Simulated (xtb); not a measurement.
# CH4BFS (SMILES CSBF): GFN0-xTB

Aim: a structure relaxation of CH4BFS. 

Program for the calculation: xtb 6.7.1.

6 further runs of the same task are left out: 6 set aside as unsound or not needed.

## (1) The structure to begin with

CH4BFS: 8 atoms, total charge 0, spin state singlet. As SMILES, `CSBF`. All atoms were displaced at random from a relaxed shape. The run starts from this shape.

Bond lengths: C1–S2 1.873 Å, S2–B3 1.648 Å, B3–F4 1.337 Å, C1–H5 1.116 Å, C1–H6 1.103 Å, C1–H7 0.938 Å, B3–H8 1.247 Å. Angles: C1–S2–B3 107.2°, S2–B3–F4 127.6°, S2–C1–H5 107.3°, S2–C1–H6 100.5°, S2–C1–H7 106.1°, S2–B3–H8 117.8°, F4–B3–H8 113.9°, H5–C1–H6 108.1°, H5–C1–H7 118.8°, H6–C1–H7 114.2°.

## (2) A structure relaxation at GFN0-xTB

The input, mol.coord:

```
$coord
     -1.266022017193      1.919489311089     -0.780664759344  c
      1.595136719058      0.796141616305      0.972944392525  s
      1.365100357907     -2.300061255327      1.222652802633  b
      3.087604617765     -3.905402495458      2.138338493582  f
     -0.854194002853      1.731631637040     -2.839861522826  h
     -1.235578529325      3.947259929118     -0.296346850864  h
     -2.640211957760      1.030845600983     -0.098624806444  h
     -0.460507359310     -3.354717405481      0.169829686820  h
$end
```

The run is started by

```
$ xtb mol.coord --opt extreme --gfn 0 > xtb.out 2> xtb.err
```

Log:

```text
* xtb version 6.7.1
[...]
          :  # basis functions                  30          :
[...]
          :  # electrons                        24          :
[...]
 Zeroth order Hamiltonian       ...        0 min,  0.000 sec ( 11.430%)
[...]
   *** GEOMETRY OPTIMIZATION CONVERGED AFTER 22 ITERATIONS ***
[...]
         ::                     SUMMARY                     ::
         :::::::::::::::::::::::::::::::::::::::::::::::::::::
         :: total energy             -12.842806766273 Eh    ::
         :: gradient norm              0.000043961260 Eh/a0 ::
         :: HOMO-LUMO gap              4.953355617231 eV    ::
         ::.................................................::
         :: H0 energy                -12.915614116795 Eh    ::
         :: repulsion energy           0.115519684567 Eh    ::
         :: electrostat energy        -0.029656255459 Eh    ::
         :: -> Gsolv                   0.000000000000 Eh    ::
         ::    -> Gsasa                0.000000000000 Eh    ::
         ::    -> Gshift               0.000000000000 Eh    ::
         :: dispersion energy         -0.001554781593 Eh    ::
         :: short-range corr.         -0.011501296993 Eh    ::
         :: add. restraining           0.000000000000 Eh    ::
         :: total charge               0.000000000000 e     ::
         :::::::::::::::::::::::::::::::::::::::::::::::::::::
[...]
        12        2.0000           -0.4108259             -11.1791 (HOMO)
        13                         -0.2287934              -6.2258 (LUMO)
[...]
     #   Z          covCN         q      C6AA      α(0)
     1   6 c        3.742    -0.404    32.878     8.278
     2  16 s        1.878     0.063   136.025    19.664
     3   5 b        2.560     0.017    37.165    10.112
     4   9 f        0.729    -0.209    11.389     3.888
     5   1 h        0.925     0.146     1.416     1.861
     6   1 h        0.925     0.150     1.391     1.844
     7   1 h        0.925     0.146     1.416     1.861
     8   1 h        0.937     0.091     1.866     2.136
[...]
     #   Z sym  total        # sym  WBO       # sym  WBO       # sym  WBO
 ---------------------------------------------------------------------------
     1   6 c    3.968 --     2 s    1.010     5 h    0.979     7 h    0.979
                             6 h    0.978
     2  16 s    2.173 --     3 b    1.117     1 c    1.010
     3   5 b    2.911 --     2 s    1.117     8 h    0.884     4 f    0.883
     4   9 f    0.927 --     3 b    0.883
     5   1 h    0.985 --     1 c    0.979
     6   1 h    0.984 --     1 c    0.978
     7   1 h    0.985 --     1 c    0.979
     8   1 h    0.903 --     3 b    0.884
 ---------------------------------------------------------------------------
[...]
          | TOTAL ENERGY              -12.842806766273 Eh   |
          | GRADIENT NORM               0.000043961260 Eh/α |
          | HOMO-LUMO GAP               4.953355617231 eV   |
           -------------------------------------------------
[...]
```

Standard error:

```text
normal termination of xtb
```

Wall time 0.075 s (1 thread of Intel Xeon at 2.70GHz, shared host).

Steps, from the record of the run:

| step | energy from the first frame kept (eV) |
| --- | --- |
| 0 | 0.0000 |
| 1 | -0.7146 |
| 2 | -0.8069 |
| 3 | -0.8210 |
| 4 | -0.8313 |
| 5 | -0.8346 |
| 6 | -0.8349 |
| 7 | -0.8351 |
| 8 | -0.8352 |
| 9 | -0.8353 |
| 10 | -0.8354 |
| 11 | -0.8356 |
| 12 | -0.8358 |
| 13 | -0.8361 |
| 14 | -0.8361 |
| 15 | -0.8363 |
| 16 | -0.8363 |
| 17 | -0.8363 |
| 18 | -0.8364 |
| 19 | -0.8364 |
| 20 | -0.8364 |
| 21 | -0.8364 |

After the run. Bond lengths: C1–S2 1.827 Å, S2–B3 1.745 Å, B3–F4 1.360 Å, C1–H5 1.090 Å, C1–H6 1.090 Å, C1–H7 1.090 Å, B3–H8 1.176 Å. Angles: C1–S2–B3 98.7°, S2–B3–F4 120.7°, S2–C1–H5 109.8°, S2–C1–H6 106.6°, S2–C1–H7 109.9°, S2–B3–H8 123.2°, F4–B3–H8 116.1°, H5–C1–H6 109.9°, H5–C1–H7 110.6°, H6–C1–H7 109.9°.

## (3) Results

At GFN0-xTB:

| quantity | value |
| --- | --- |
| total energy at the end | -12.84281 Eh |
| dipole moment | 2.90 D |
| HOMO energy | -11.18 eV |
| LUMO energy | -6.23 eV |
| HOMO–LUMO gap | 4.95 eV |
| dispersion energy | -4.08 kJ/mol |
| mean polarisability (D4 model) | 49.6 bohr³ |

**Reading.** At the final geometry: Bond lengths: C1–S2 1.827 Å, S2–B3 1.745 Å, B3–F4 1.360 Å, C1–H5 1.090 Å, C1–H6 1.090 Å, C1–H7 1.090 Å, B3–H8 1.176 Å. Angles: C1–S2–B3 98.7°, S2–B3–F4 120.7°, S2–C1–H5 109.8°, S2–C1–H6 106.6°, S2–C1–H7 109.9°, S2–B3–H8 123.2°, F4–B3–H8 116.1°, H5–C1–H6 109.9°, H5–C1–H7 110.6°, H6–C1–H7 109.9°. The optimisation took 22 steps and changed the energy by -0.836 eV.
